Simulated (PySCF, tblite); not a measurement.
# C₅H₁₂BrFGe: geometry, infrared bands and NMR shifts

Wanted: the infrared bands and NMR shifts of C₅H₁₂BrFGe (`CC[C](C)(C)[Ge@H]([F])[Br]`), by calculation.

The runs use tblite 0.8.0 and PySCF 2.14.0, with density-fitted response routines of our own; the level of theory stands in each step. All values are computed, except where a source is named. Atoms are numbered from 0 throughout.

## (1) The molecule as given

20 atoms, charge 0, multiplicity 1; geometry from: force field or distance geometry start.

Bonds of the start (Å): C0–C1 1.51, C1–C2 1.47, C2–C3 1.51, C2–C4 1.52, C2–Ge5 1.90, Ge5–F6 1.76, Ge5–Br7 2.31, C0–H8 1.11, C0–H9 1.11, C0–H10 1.09, C1–H11 1.12, C1–H12 1.10, C3–H13 1.12, C3–H14 1.11, C3–H15 1.13, C4–H16 1.12, C4–H17 1.12, C4–H18 1.10, Ge5–H19 1.55.

## (2) Relaxing the molecule with GFN2-xTB

The job: settings as JSON, then the geometry in Å.

```
{"job": {"kind": "relax", "xc": "GFN2-xTB", "basis": "xTB"}, "charge": 0, "multiplicity": 1}
C      2.066600    -0.486000    -0.318600
C      0.835800     0.168800    -0.900200
C     -0.376400     0.090100    -0.073200
C     -0.714900    -1.372600     0.115000
C     -1.531600     0.670000    -0.880300
Ge    -0.398800     0.928700     1.626000
F     -1.118500     2.526600     1.459700
Br     1.633500     1.173600     2.691800
H      2.678300    -1.009500    -1.078700
H      1.731500    -1.250000     0.420000
H      2.676100     0.313700     0.099900
H      0.650600    -0.361000    -1.874000
H      1.061700     1.220100    -1.143200
H     -1.769500    -1.541600    -0.213300
H     -0.114300    -1.987400    -0.593800
H     -0.563100    -1.687200     1.187000
H     -2.489800     0.331000    -0.411100
H     -1.473700     1.778300    -0.744200
H     -1.499300     0.418600    -1.947000
H     -1.289300     0.086400     2.575200
```

Run with:

```
$ OMP_NUM_THREADS=1 python probes_run.py task.json out
```

The driver reads the jobs from task.json and runs them one after another.

The log of the run:

```text
step      E/eV     max force
  0    -752.11190    2.626
  1    -752.41663    1.017
  2    -752.52434    0.637
  3    -752.58715    0.648
  4    -752.67551    0.640
  5    -752.72291    0.446
  6    -752.74610    0.273
  7    -752.76177    0.302
  8    -752.77713    0.474
  9    -752.79295    0.435
 10    -752.80397    0.214
 11    -752.81036    0.194
 12    -752.81510    0.171
 13    -752.81983    0.201
 14    -752.82388    0.165
 15    -752.82663    0.106
 16    -752.82873    0.123
 17    -752.83105    0.131
 18    -752.83385    0.175
 19    -752.83689    0.167
 20    -752.84014    0.157
 21    -752.84372    0.226
 22    -752.84758    0.216
 23    -752.85132    0.181
 24    -752.85463    0.166
 25    -752.85779    0.169
 26    -752.86142    0.224
 27    -752.86543    0.188
 28    -752.86907    0.199
 29    -752.87205    0.128
 30    -752.87475    0.131
 31    -752.87767    0.142
 32    -752.88094    0.224
 33    -752.88447    0.244
 34    -752.88829    0.201
 35    -752.89220    0.209
 36    -752.89366    0.211
 37    -752.89810    0.196
 38    -752.90077    0.163
 39    -752.90733    0.207
 40    -752.91109    0.213
 41    -752.91761    0.219
 42    -752.92301    0.180
 43    -752.92846    0.156
 44    -752.93159    0.183
 45    -752.93448    0.210
 46    -752.93804    0.131
 47    -752.94171    0.113
 48    -752.94477    0.146
 49    -752.94987    0.184
 50    -752.95496    0.156
 51    -752.95973    0.141
 52    -752.96345    0.170
 53    -752.96678    0.163
 54    -752.96931    0.167
 55    -752.97054    0.187
 56    -752.97317    0.117
 57    -752.97518    0.108
 58    -752.97756    0.097
 59    -752.97943    0.116
 60    -752.98138    0.104
 61    -752.98342    0.112
 62    -752.98624    0.119
 63    -752.98859    0.095
 64    -752.99061    0.105
 65    -752.99246    0.092
 66    -752.99463    0.125
 67    -752.99696    0.134
 68    -752.99883    0.098
 69    -752.99999    0.082
 70    -753.00089    0.094
 71    -753.00170    0.077
 72    -753.00295    0.065
 73    -753.00389    0.073
 74    -753.00507    0.066
 75    -753.00592    0.062
 76    -753.00667    0.056
 77    -753.00733    0.059
 78    -753.00800    0.052
 79    -753.00867    0.046
 80    -753.00932    0.059
 81    -753.00999    0.057
 82    -753.01082    0.065
 83    -753.01195    0.080
 84    -753.01332    0.087
 85    -753.01484    0.108
 86    -753.01589    0.078
 87    -753.01681    0.071
 88    -753.01770    0.080
 89    -753.01905    0.125
 90    -753.02055    0.149
 91    -753.02229    0.079
 92    -753.02368    0.084
 93    -753.02473    0.087
 94    -753.02545    0.066
 95    -753.02630    0.056
 96    -753.02710    0.053
 97    -753.02818    0.074
 98    -753.02896    0.063
 99    -753.02946    0.045
100    -753.02989    0.052
101    -753.03034    0.063
102    -753.03089    0.076
103    -753.03157    0.075
104    -753.03247    0.068
105    -753.03347    0.073
106    -753.03439    0.074
107    -753.03490    0.060
108    -753.03538    0.063
109    -753.03579    0.051
110    -753.03617    0.051
111    -753.03647    0.051
112    -753.03676    0.051
113    -753.03714    0.051
114    -753.03769    0.067
115    -753.03828    0.056
116    -753.03870    0.036
117    -753.03895    0.040
118    -753.03914    0.039
119    -753.03935    0.043
120    -753.03962    0.037
121    -753.03986    0.028
122    -753.04003    0.028
123    -753.04017    0.027
124    -753.04031    0.031
125    -753.04047    0.031
126    -753.04068    0.036
127    -753.04091    0.041
128    -753.04115    0.030
129    -753.04134    0.027
130    -753.04151    0.029
131    -753.04167    0.029
132    -753.04188    0.030
133    -753.04211    0.034
134    -753.04231    0.024
135    -753.04247    0.024
136    -753.04263    0.024
137    -753.04282    0.031
138    -753.04303    0.032
139    -753.04322    0.031
140    -753.04340    0.035
141    -753.04363    0.037
142    -753.04396    0.045
143    -753.04443    0.059
144    -753.04514    0.069
145    -753.04617    0.074
146    -753.04775    0.105
147    -753.04890    0.124
148    -753.05115    0.146
149    -753.05252    0.134
150    -753.05463    0.079
151    -753.05587    0.095
152    -753.05822    0.095
153    -753.06059    0.100
154    -753.06227    0.115
155    -753.06479    0.116
156    -753.06654    0.116
157    -753.06829    0.164
158    -753.07018    0.190
159    -753.07308    0.104
160    -753.07551    0.107
161    -753.07774    0.114
162    -753.07972    0.103
163    -753.08025    0.126
164    -753.08224    0.084
165    -753.08340    0.066
166    -753.08551    0.066
167    -753.08641    0.077
168    -753.08738    0.074
169    -753.08825    0.061
170    -753.08865    0.056
171    -753.08917    0.048
172    -753.09011    0.051
173    -753.09053    0.060
174    -753.09114    0.050
175    -753.09158    0.050
176    -753.09191    0.050
177    -753.09213    0.039
178    -753.09236    0.049
179    -753.09267    0.050
180    -753.09300    0.053
181    -753.09331    0.063
182    -753.09358    0.048
183    -753.09381    0.035
184    -753.09397    0.029
185    -753.09406    0.021
186    -753.09412    0.021
187    -753.09418    0.019
188    -753.09424    0.021
189    -753.09430    0.018
190    -753.09435    0.015
191    -753.09438    0.010
192    -753.09441    0.014
193    -753.09445    0.015
194    -753.09449    0.013
195    -753.09453    0.012
196    -753.09456    0.012
197    -753.09458    0.014
198    -753.09460    0.013
199    -753.09463    0.013
200    -753.09465    0.010
201    -753.09467    0.008
```

Relaxation path: (not every step is listed)

| step | energy from step 0 (eV) | largest force (eV/Å) |
| --- | --- | --- |
| 0 | 0.0000 | 2.6260 |
| 1 | -0.3047 | 1.0174 |
| 2 | -0.4124 | 0.6372 |
| 3 | -0.4752 | 0.6481 |
| 4 | -0.5636 | 0.6404 |
| 5 | -0.6110 | 0.4462 |
| 6 | -0.6342 | 0.2732 |
| 7 | -0.6499 | 0.3016 |
| 8 | -0.6652 | 0.4742 |
| 26 | -0.7495 | 0.2243 |
| 44 | -0.8197 | 0.1835 |
| 62 | -0.8743 | 0.1189 |
| 80 | -0.8974 | 0.0591 |
| 98 | -0.9171 | 0.0628 |
| 116 | -0.9268 | 0.0364 |
| 134 | -0.9304 | 0.0240 |
| 152 | -0.9463 | 0.0951 |
| 170 | -0.9768 | 0.0561 |
| 188 | -0.9823 | 0.0214 |
| 196 | -0.9827 | 0.0123 |
| 197 | -0.9827 | 0.0140 |
| 198 | -0.9827 | 0.0134 |
| 199 | -0.9827 | 0.0132 |
| 200 | -0.9828 | 0.0099 |
| 201 | -0.9828 | 0.0083 |

Close pairs (by a distance rule), those that changed most:

| bond | before (Å) | after (Å) | change (Å) |
| --- | --- | --- | --- |
| C2–Ge5 | 1.895 | 2.065 | +0.170 |
| C1–C2 | 1.470 | 1.528 | +0.058 |
| C3–H15 | 1.127 | 1.089 | -0.038 |
| C1–H11 | 1.124 | 1.095 | -0.029 |
| C4–H16 | 1.119 | 1.090 | -0.029 |
| C4–H17 | 1.118 | 1.090 | -0.028 |
| C3–H13 | 1.117 | 1.090 | -0.027 |
| C0–H9 | 1.114 | 1.087 | -0.027 |

The next job starts from the end point, and lists it.

## (3) Harmonic vibrations with GFN2-xTB

The job: settings as JSON, then the geometry in Å.

```
{"job": {"kind": "ir", "xc": "GFN2-xTB", "basis": "xTB"}, "charge": 0, "multiplicity": 1}
C      2.093708    -0.232686    -0.358672
C      0.785892     0.208224    -1.004184
C     -0.462529    -0.053520    -0.163541
C     -0.645538    -1.529381     0.160985
C     -1.693789     0.478765    -0.887172
Ge    -0.361797     1.003792     1.607733
F      0.599442     2.482372     1.371768
Br     0.631558    -0.068560     3.385736
H      2.928438     0.029268    -1.004489
H      2.117899    -1.307113    -0.195002
H      2.243679     0.272532     0.596757
H      0.663683    -0.307553    -1.961973
H      0.843144     1.280502    -1.214341
H     -1.593182    -1.692118     0.674652
H     -0.652512    -2.113026    -0.759256
H      0.152861    -1.905715     0.799213
H     -2.591553     0.341416    -0.283803
H     -1.586358     1.539902    -1.110320
H     -1.832241    -0.055365    -1.826597
H     -1.645955     1.638943     2.169471
```

The log of the run:

```text
mode    cm-1     km/mol
  1      32.3      0.50
  2      62.1      1.67
  3      89.0      0.24
  4     106.5     15.54
  5     131.4     12.79
  6     193.4      9.68
  7     207.9      0.37
  8     216.9      0.85
  9     234.0      0.61
 10     263.1      5.38
 11     278.1      1.93
 12     288.9      9.76
 13     316.5     21.46
 14     383.1      2.13
 15     431.7    118.90
 16     460.1     13.15
 17     494.0     13.44
 18     600.7    118.21
 19     603.4    212.19
 20     803.0      2.87
 21     834.3      3.86
 22     955.7      1.17
 23     966.6      0.18
 24    1009.8      4.30
 25    1035.1      9.25
 26    1058.6      7.35
 27    1094.4      1.69
 28    1160.8     39.91
 29    1192.6      6.28
 30    1232.2      2.69
 31    1269.6      7.20
 32    1344.5      1.44
 33    1408.1      6.62
 34    1415.2      4.25
 35    1422.2      8.83
 36    1476.0      0.98
 37    1482.2      1.82
 38    1486.9      7.75
 39    1492.3      4.85
 40    1493.5      7.47
 41    1499.8     11.03
 42    1509.8      1.67
 43    1699.3    419.02
 44    2940.2     39.06
 45    2957.5     19.66
 46    2990.6     28.90
 47    2992.4     32.01
 48    3002.1     48.07
 49    3003.2      7.37
 50    3008.1     48.60
 51    3012.5     44.21
 52    3015.8     12.19
 53    3038.6     36.50
 54    3045.1     21.76
```

The strongest bands and the atoms that carry them (share of the mass-weighted mode):

| cm⁻¹ | km/mol | atoms |
| --- | --- | --- |
| 432 | 118.9 | F6 68 %, Ge5 20 % |
| 601 | 118.2 | H19 89 % |
| 603 | 212.2 | H19 95 % |
| 1161 | 39.9 | C2 28 % |
| 1699 | 419.0 | H19 98 % |
| 3002 | 48.1 | H13 70 % |
| 3008 | 48.6 | H14 38 %, H17 34 %, H15 19 % |
| 3012 | 44.2 | H18 61 %, H17 19 % |

## (4) Shielding tensors: PBE0/pcSseg-1

Settings changed since step 3:

```diff
@@ -1,2 +1,2 @@
-{"job": {"kind": "ir", "xc": "GFN2-xTB", "basis": "xTB"}, "charge": 0, "multiplicity": 1}
+{"job": {"kind": "nmr", "xc": "PBE0", "basis": "pcSseg-1"}, "charge": 0, "multiplicity": 1}
 C      2.093708    -0.232686    -0.358672
```

Level: GIAO PBE0/pcSseg-1 NMR shielding, non-relativistic, gas phase.

The log of the run:

```text
coarse grid: 75616 points
cycle   1  E = -4947.2620732429  dE = -1.333e+00  |g| = 1.312e+00  |ddm| = 4.014e+00
cycle   2  E = -4947.0468993689  dE =  2.152e-01  |g| = 1.649e+00  |ddm| = 1.753e+00
cycle   3  E = -4947.4047073971  dE = -3.578e-01  |g| = 3.577e-01  |ddm| = 1.280e+00
cycle   4  E = -4947.4223150075  dE = -1.761e-02  |g| = 1.015e-01  |ddm| = 2.544e-01
cycle   5  E = -4947.4236813542  dE = -1.366e-03  |g| = 2.386e-02  |ddm| = 8.588e-02
cycle   6  E = -4947.4237729712  dE = -9.162e-05  |g| = 6.855e-03  |ddm| = 2.711e-02
cycle   7  E = -4947.4237833073  dE = -1.034e-05  |g| = 1.853e-03  |ddm| = 7.487e-03
cycle   8  E = -4947.4237839628  dE = -6.556e-07  |g| = 4.459e-04  |ddm| = 1.997e-03
final grid: 158224 points
cycle   9  E = -4947.4238521298  dE = -1.646e-07  |g| = 7.024e-04  |ddm| = 3.197e-03
cycle  10  E = -4947.4238520056  dE =  1.242e-07  |g| = 1.068e-03  |ddm| = 1.763e-03
cycle  11  E = -4947.4238522356  dE = -2.300e-07  |g| = 8.811e-05  |ddm| = 1.011e-03
cycle  12  E = -4947.4238522370  dE = -1.404e-09  |g| = 1.830e-05  |ddm| = 9.026e-05
cycle  13  E = -4947.4238522370  dE = -3.820e-11  |g| = 7.389e-06  |ddm| = 1.597e-05
converged SCF energy = -4947.4238522370

GIAO shielding tensors (ppm)
atom      isotropic    diamagn.    paramagn.     s11        s22        s33       span
  0 C      171.307     248.335     -77.028    159.337    172.077    182.507     23.170
  1 C      149.218     247.558     -98.340    131.193    146.324    170.137     38.945
  2 C      131.288     249.202    -117.914    104.979    127.146    161.738     56.758
  3 C      162.257     247.794     -85.537    145.052    159.605    182.114     37.063
  4 C      157.076     247.143     -90.067    139.778    145.745    185.704     45.926
  5 Ge    1218.836    2754.924   -1536.088   1134.171   1219.088   1303.249    169.078
  6 F      349.475     477.471    -127.996    293.311    358.490    396.625    103.314
  7 Br    2491.252    3125.186    -633.933   2138.181   2516.995   2818.581    680.401
  8 H       30.432      28.681       1.751     25.438     27.064     38.796     13.358
  9 H       30.412      30.999      -0.587     26.398     29.359     35.479      9.081
 10 H       30.328      30.916      -0.588     24.304     31.506     35.173     10.869
 11 H       30.529      32.309      -1.780     25.397     29.567     36.624     11.227
 12 H       29.495      32.418      -2.923     26.357     27.913     34.214      7.857
 13 H       30.579      31.163      -0.584     26.772     28.454     36.511      9.739
 14 H       30.953      31.238      -0.285     27.063     27.689     38.107     11.043
 15 H       29.561      31.515      -1.954     25.315     29.676     33.691      8.375
 16 H       30.344      30.812      -0.468     25.780     28.262     36.989     11.209
 17 H       30.077      30.829      -0.752     25.534     28.164     36.533     10.999
 18 H       30.501      30.549      -0.048     26.537     27.684     37.280     10.743
 19 H       24.988      27.401      -2.413     18.230     20.054     36.680     18.450
```

It took 80 s on 1 thread of Arm Neoverse V1, shared host; peak memory 1.1 GiB.

The references, computed at this level on geometries of the same kind, shield at (ppm): 1H TMS 31.72, 13C TMS 186.9, 19F CFCl3 170.9, 73Ge GeMe4 1331, 79Br HBr 2622. Their shielding less the atom's gives the shift. The references are single molecules in the gas phase, so shifts against H2O, NH3, PH3, H3PO4 or CFCl3 are not on the usual liquid scales and can be off by tens of ppm. Atoms listed in one row are averaged.

| atoms | environment | σ (ppm) | δ (ppm) |
| --- | --- | --- | --- |
| C2 | fully substituted sp3 carbon bonded to Ge | 131.3 | 55.6 |
| C1 | sp3 CH2 | 149.2 | 37.7 |
| C4 | methyl carbon | 157.1 | 29.8 |
| C3 | methyl carbon | 162.3 | 24.7 |
| C0 | methyl carbon | 171.3 | 15.6 |
| H19 | hydrogen on a germanium bonded to C, Br, F | 24.99 | 6.73 |
| H12 | hydrogen on an sp3 CH2 | 29.49 | 2.22 |
| H16, H17, H18 | hydrogen on a methyl carbon | 30.31 | 1.41 |
| H13, H14, H15 | hydrogen on a methyl carbon | 30.36 | 1.35 |
| H8, H9, H10 | hydrogen on a methyl carbon | 30.39 | 1.33 |
| H11 | hydrogen on an sp3 CH2 | 30.53 | 1.19 |
| Ge5 | germanium bonded to C, Br, F, H | 1219 | 112 |
| F6 | fluorine bonded to Ge | 349.5 | -178.5 |
| Br7 | bromine bonded to Ge | 2491 | 131 |

Charges from the same density, by scheme (e):

| atoms | Mulliken | IAO | Hirshfeld | ESP fit |
| --- | --- | --- | --- | --- |
| C0 | -0.27 | -0.42 | -0.12 | -0.33 |
| C1 | -0.14 | -0.25 | -0.07 | 0.04 |
| C2 | -0.83 | -0.13 | -0.02 | 0.51 |
| C3 | -0.14 | -0.42 | -0.13 | -0.51 |
| C4 | -0.14 | -0.42 | -0.12 | -0.70 |
| Ge5 | 0.98 | 0.93 | 0.44 | 0.13 |
| F6 | -0.50 | -0.53 | -0.26 | -0.26 |
| Br7 | -0.35 | -0.25 | -0.12 | -0.11 |

Mayer bond orders: C0–C1 1.06, C1–C2 0.98, C2–C3 0.99, C2–C4 1.01, C2–Ge5 0.82, Ge5–F6 0.78, Ge5–Br7 0.91.

## (5) Summary of results

| quantity | value |
| --- | --- |
| strongest single infrared mode (GFN2-xTB) | 1699 cm⁻¹, 419 km/mol |
| zero-point energy (GFN2-xTB) | 98.3 kcal/mol |
| 13C shifts against TMS (PBE0/pcSseg-1) | 55.6, 37.7, 29.8, 24.7, 15.6 ppm |
| 1H shifts against TMS (PBE0/pcSseg-1, means over atoms taken as alike) | 6.73, 2.22, 1.41, 1.35, 1.33, 1.19 ppm |
| 73Ge shifts against GeMe4 (PBE0/pcSseg-1) | 112 ppm |
| 19F shifts against CFCl3 (PBE0/pcSseg-1) | -178.5 ppm |
| 79Br shifts against HBr (PBE0/pcSseg-1) | 131 ppm |

Over 201 steps the energy fell by 0.983 eV; of the close pairs, C2–Ge5 changed most, 1.895 to 2.065 Å. All 54 modes are real, so the xTB geometry is a minimum. The strongest single mode, at 1699 cm⁻¹, moves mainly H19. GFN2-xTB is a fitted tight-binding method: band positions and strengths are rough. Its intensities can rank the bands wrongly. At PBE0/pcSseg-1: The widest tensor belongs to Br7: span 680 ppm, with a paramagnetic part of -634 ppm. Spin-orbit coupling is left out, which matters for shieldings and couplings at and beside the heavy atoms.
